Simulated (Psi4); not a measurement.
**doublet C3H7B+ at 3 levels**

We compute a comparison of 3 runs (UHF/STO-3G, UHSE06/6-31G*, UTPSSh/6-31G*) of doublet C3H7B+. 

The results are computed with Psi4 1.11.

## (1) The structure to begin with

The species is C3H7B+ (11 atoms), meant as a doublet with charge +1. As SMILES of the parent species, `C=CBC`. Geometry: relaxed at PBE0-D4/def2-TZVP. That shape belongs to the parent species and isn't relaxed for this state.

Bond lengths: C1–C2 1.337 Å, C2–B3 1.544 Å, B3–C4 1.560 Å, C1–H5 1.087 Å, C1–H6 1.087 Å, C2–H7 1.091 Å, B3–H8 1.203 Å, C4–H9 1.098 Å, C4–H10 1.090 Å, C4–H11 1.098 Å. Some angles: C1–C2–B3 121.1°, C2–B3–C4 121.9°, C1–C2–H7 117.6°, B3–C2–H7 121.2°, C2–C1–H5 123.0°, C2–C1–H6 120.6°, C2–B3–H8 116.7°, C4–B3–H8 121.5°, B3–C4–H9 109.7°, B3–C4–H10 115.5°.

## (2) Energy and gradient at UHF/STO-3G (run 1)

File input.json:

```json
{
 "schema_name": "qcschema_input",
 "schema_version": 1,
 "molecule": {
  "schema_name": "qcschema_molecule",
  "schema_version": 2,
  "symbols": ["C", "C", "B", "C", "H", "H", "H", "H", "H", "H", "H"],
  "geometry": [-3.42267196, 0.74984333, 1.83322331, -1.78163379, -0.23564885, 0.18443727, 1.05219951, 0.45277838, 0.2808133, 2.99899536, -0.69711997, -1.61193638, -5.42672651, 0.29933262, 1.82320777, -2.78885781, 2.06490374, 3.27735202, -2.51541444, -1.54730775, -1.22548739, 1.69036002, 1.9229853, 1.89312763, 2.41866047, -0.27268748, -3.55816532, 4.94749197, -0.07691185, -1.36476021, 2.95118529, -2.76807083, -1.49326158],
  "molecular_charge": 1,
  "molecular_multiplicity": 2,
  "fix_symmetry": "c1",
  "fix_com": true,
  "fix_orientation": true
 },
 "driver": "gradient",
 "model": {
  "method": "hf",
  "basis": "STO-3G"
 },
 "keywords": {
  "reference": "uhf",
  "puream": true,
  "e_convergence": 1e-09,
  "d_convergence": 1e-08,
  "scf_type": "pk",
  "maxiter": 100,
  "scf_properties": ["MULLIKEN_CHARGES", "LOWDIN_CHARGES", "DIPOLE"]
 }
}
```

Started as:

```console
$ psi4 --qcschema input.json -n 1 --memory 2200MB
```

stdout:

```text
[...]
  Running in c1 symmetry.
[...]
  Nuclear repulsion =   98.722250636863905
[...]
  Multiplicity = 2
[...]
  Nalpha       = 15
  Nbeta        = 14
[...]
    Number of basis functions: 27
[...]
   @UHF iter   1:  -140.27182216995300   -3.23332e+00   1.05917e-02 DIIS/ADIIS
[...]
   @UHF iter  16:  -140.33653595578039   -4.54747e-13   5.71816e-09 DIIS
[...]
   @S^2 Observed:                7.536342817E-01
[...]
  @UHF Final Energy:  -140.33653595578039
   => Energetics <=
    Nuclear Repulsion Energy =             98.7222506368639046
    One-Electron Energy =                -376.4544784061415612
    Two-Electron Energy =                 137.3956918134972511
    Total Energy =                       -140.3365359557803913
  UHF NO Occupations:
  HONO-2 :   13  A 1.9994505
  HONO-1 :   14  A 1.9992882
[...]
 Multipole Moments:
 ------------------------------------------------------------------------------------
     Multipole            Electronic (a.u.)      Nuclear  (a.u.)        Total (a.u.)
 ------------------------------------------------------------------------------------
 L = 1.  Multiply by 2.5417464519 to convert [e a0] to [Debye]
 Dipole X            :          4.5049656           -6.6941658           -2.1892002
 Dipole Y            :         -0.6348127            0.7885827            0.1537700
 Dipole Z            :         -2.4129071            3.1904246            0.7775175
 Magnitude           :                                                    2.3282560
[...]
  -Total Gradient:
     Atom            X                  Y                   Z
    ------   -----------------  -----------------  -----------------
       1        0.081787148711    -0.044988180085    -0.077338279769
       2       -0.036432445465     0.057413193651     0.080014061487
       3       -0.081466658897    -0.030821353210    -0.015950610531
       4        0.004997922110     0.010218450936     0.010764781398
       5        0.012962267705     0.002605901901    -0.000278075735
       6       -0.002359478014    -0.008501540014    -0.009617253189
       7        0.002738496459     0.005163014877     0.005969928693
       8        0.012458722809     0.016507521691     0.016871795979
       9       -0.002124106891    -0.000439642485    -0.006199171076
      10        0.008354583437    -0.000731127086    -0.003028936264
      11       -0.000916451965    -0.006426240175    -0.001208240993
[...]
```

Wall time 2.1 s (1 thread of Intel Xeon Platinum 8488C (Sapphire Rapids), shared host); peak memory 0.18 GiB.

## (3) Energy and forces at UHSE06/6-31G(d) (spherical functions) (run 2)

File run.py:

```python
import numpy as np
from ase.calculators.psi4 import Psi4
from ase import Atoms

a = Atoms(['C', 'C', 'B', 'C', 'H', 'H', 'H', 'H', 'H', 'H', 'H'], positions=[
    [-1.811200, 0.396800, 0.970100],
    [-0.942800, -0.124700, 0.097600],
    [0.556800, 0.239600, 0.148600],
    [1.587000, -0.368900, -0.853000],
    [-2.871700, 0.158400, 0.964800],
    [-1.475800, 1.092700, 1.734300],
    [-1.331100, -0.818800, -0.648500],
    [0.894500, 1.017600, 1.001800],
    [1.279900, -0.144300, -1.882900],
    [2.618100, -0.040700, -0.722200],
    [1.561700, -1.464800, -0.790200],
])
calc = Psi4(atoms=a, method='hse06', basis='6-31G*', memory='2200MB', num_threads=1, charge=1, multiplicity=2, label='calc', reference='uks')
calc.psi4.set_options({'puream': True, 'e_convergence': 1e-09, 'd_convergence': 1e-08, 'scf_type': 'pk', 'dft_radial_points': 99, 'dft_spherical_points': 590, 'maxiter': 100})
a.calc = calc

forces = a.get_forces()
print(f'energy: {a.get_potential_energy():.6f} eV')
print('forces / eV A^-1')
print(np.round(forces, 5))
```

Started as:

```console
$ python run.py
```

calc.dat:

```text
[...]
  Running in c1 symmetry.
[...]
  Nuclear repulsion =   98.722250610762131
[...]
  Multiplicity = 2
[...]
  Nalpha       = 15
  Nbeta        = 14
[...]
    Number of basis functions: 70
[...]
   @UKS iter   1:  -142.55053346441983   -1.48868e-01   9.20776e-03 ADIIS/DIIS
[...]
   @UKS iter  21:  -142.79190395273835    2.80522e-11   1.81992e-09 DIIS
[...]
   @S^2 Observed:                7.554897021E-01
[...]
  @UKS Final Energy:  -142.79190395273835
   => Energetics <=
    Nuclear Repulsion Energy =             98.7222506107621314
    One-Electron Energy =                -378.8213310538205292
    Two-Electron Energy =                 154.8100656792436212
    DFT Exchange-Correlation Energy =     -17.5028891889236107
    Empirical Dispersion Energy =           0.0000000000000000
    VV10 Nonlocal Energy =                  0.0000000000000000
    Total Energy =                       -142.7919039527383518
[...]
 Multipole Moments:
 ------------------------------------------------------------------------------------
     Multipole            Electronic (a.u.)      Nuclear  (a.u.)        Total (a.u.)
 ------------------------------------------------------------------------------------
 L = 1.  Multiply by 2.5417464519 to convert [e a0] to [Debye]
 Dipole X            :         -2.2544519            0.8485777           -1.4058741
 Dipole Y            :          0.5732016           -0.5481407            0.0250610
 Dipole Z            :          1.2464966           -0.8643149            0.3821817
 Magnitude           :                                                    1.4571112
[...]
  -Total Gradient:
     Atom            X                  Y                   Z
    ------   -----------------  -----------------  -----------------
       1        0.056152796773    -0.028016507678    -0.055810335207
       2       -0.026646347836     0.040168080123     0.048783700414
       3       -0.044128990191    -0.001920586169     0.009423445189
       4        0.002996257068     0.001352105539    -0.019984697896
       5        0.002576902429     0.001256503954    -0.000740818700
       6        0.000153753515    -0.003338502155    -0.001110486175
       7        0.001770171634    -0.004745785644     0.007085879765
       8        0.002762176255    -0.004297922047     0.002879352121
       9        0.004777988654    -0.002179251361     0.006646024382
      10       -0.000020094070    -0.001776596740     0.000013367627
      11       -0.000400081895     0.003495720166     0.002811371509
[...]
```

The script printed:

```text
energy: -3885.565620 eV
forces / eV A^-1
[[-2.88749e+00  1.44067e+00  2.86988e+00]
 [ 1.37021e+00 -2.06553e+00 -2.50856e+00]
 [ 2.26920e+00  9.87600e-02 -4.84570e-01]
 [-1.54070e-01 -6.95300e-02  1.02765e+00]
 [-1.32510e-01 -6.46100e-02  3.80900e-02]
 [-7.91000e-03  1.71670e-01  5.71000e-02]
 [-9.10300e-02  2.44040e-01 -3.64370e-01]
 [-1.42040e-01  2.21010e-01 -1.48060e-01]
 [-2.45690e-01  1.12060e-01 -3.41750e-01]
 [ 1.03000e-03  9.13600e-02 -6.90000e-04]
 [ 2.05700e-02 -1.79760e-01 -1.44570e-01]]
```

Wall time 99 s (1 thread of Intel Xeon Platinum 8488C (Sapphire Rapids), shared host); peak memory 1.4 GiB.

## (4) The energy at UTPSSh/6-31G(d) (spherical functions) (run 3)

File job.py:

```python
import psi4

psi4.set_memory('2200 MB')
psi4.set_num_threads(1)
psi4.set_output_file('output.dat', False)

mol = psi4.geometry("""
1 2
C     -1.811200     0.396800     0.970100
C     -0.942800    -0.124700     0.097600
B      0.556800     0.239600     0.148600
C      1.587000    -0.368900    -0.853000
H     -2.871700     0.158400     0.964800
H     -1.475800     1.092700     1.734300
H     -1.331100    -0.818800    -0.648500
H      0.894500     1.017600     1.001800
H      1.279900    -0.144300    -1.882900
H      2.618100    -0.040700    -0.722200
H      1.561700    -1.464800    -0.790200
units angstrom
symmetry c1
no_reorient
no_com
""")

options = {'basis': '6-31G*', 'reference': 'uks', 'puream': True, 'e_convergence': 1e-09, 'd_convergence': 1e-08, 'scf_type': 'pk', 'dft_radial_points': 99, 'dft_spherical_points': 590, 'maxiter': 100}
psi4.set_options(options)

E = psi4.energy("tpssh")
print(f'total energy {E:.8f} hartree = {E * 27.211386:.5f} eV')
```

Started as:

```console
$ python job.py
```

output.dat:

```text
[...]
  Running in c1 symmetry.
[...]
  Nuclear repulsion =   98.722250610762131
[...]
  Multiplicity = 2
[...]
  Nalpha       = 15
  Nbeta        = 14
[...]
    Number of basis functions: 70
[...]
   @UKS iter   1:  -142.79170161444827   -2.14284e-01   8.61720e-03 DIIS/ADIIS
[...]
   @UKS iter  19:  -142.99127303657153   -2.58638e-12   9.49356e-09 DIIS
[...]
   @S^2 Observed:                7.560820539E-01
[...]
    Orbital Energies [Eh]
    ---------------------
    Alpha Occupied:
       1A    -10.424163     2A    -10.398567     3A    -10.285795
       4A     -6.918582     5A     -1.040102     6A     -0.880527
       7A     -0.821711     8A     -0.731011     9A     -0.676224
      10A     -0.629386    11A     -0.585935    12A     -0.579285
      13A     -0.560479    14A     -0.531425    15A     -0.516020
    Alpha Virtual:
      16A     -0.327563    17A     -0.196919    18A     -0.096691
      19A     -0.078790    20A     -0.042127    21A     -0.035363
      22A     -0.019763    23A      0.003136    24A      0.042886
      25A      0.063088    26A      0.093546    27A      0.137479
[...]
  @UKS Final Energy:  -142.99127303657153
   => Energetics <=
    Nuclear Repulsion Energy =             98.7222506107621314
    One-Electron Energy =                -378.8512098239860961
    Two-Electron Energy =                 157.6546365589944116
    DFT Exchange-Correlation Energy =     -20.5169503823419461
    Empirical Dispersion Energy =           0.0000000000000000
    VV10 Nonlocal Energy =                  0.0000000000000000
    Total Energy =                       -142.9912730365715277
[...]
 Multipole Moments:
 ------------------------------------------------------------------------------------
     Multipole            Electronic (a.u.)      Nuclear  (a.u.)        Total (a.u.)
 ------------------------------------------------------------------------------------
 L = 1.  Multiply by 2.5417464519 to convert [e a0] to [Debye]
 Dipole X            :          5.3592750           -6.6941658           -1.3348908
 Dipole Y            :         -0.7158247            0.7885827            0.0727580
 Dipole Z            :         -2.7677375            3.1904246            0.4226871
 Magnitude           :                                                    1.4021026
[...]
```

Standard output:

```text
total energy -142.99127304 hartree = -3890.99073 eV
```

It took 95 s on 1 thread of Intel Xeon Platinum 8488C (Sapphire Rapids), shared host; peak memory 1.6 GiB.

## (5) The series

| run | level | integration grid | task | energy (Eh) | HOMO energy (eV) | LUMO energy (eV) | ⟨S²⟩ | wall time |
| --- | --- | --- | --- | --- | --- | --- | --- | --- |
| 1 | UHF/STO-3G | – | gradient | -140.336536 | -16.87 | -6.55 | 0.754 | 2.1 s |
| 2 | UHSE06/6-31G* (spherical functions) | 99 radial × 590 angular | gradient | -142.791904 | -13.78 | -12.96 | 0.755 | 99 s |
| 3 | UTPSSh/6-31G* (spherical functions) | 99 radial × 590 angular | energy | -142.991273 | -13.68 | -13.00 | 0.756 | 95 s |

## (6) What came out

| quantity | value |
| --- | --- |
| run 3: total energy | -142.99127 Eh |
| run 3: HOMO energy (highest over α and β) | -13.68 eV |
| run 3: LUMO energy (lowest over α and β) | -13.00 eV |
| run 3: ⟨S²⟩ | 0.756 |

In words: Totals of different functionals can't be ranked against each other. In run 1 the basis is minimal, so the values are rough. All runs together took 3.3 min, the longest 99 s.
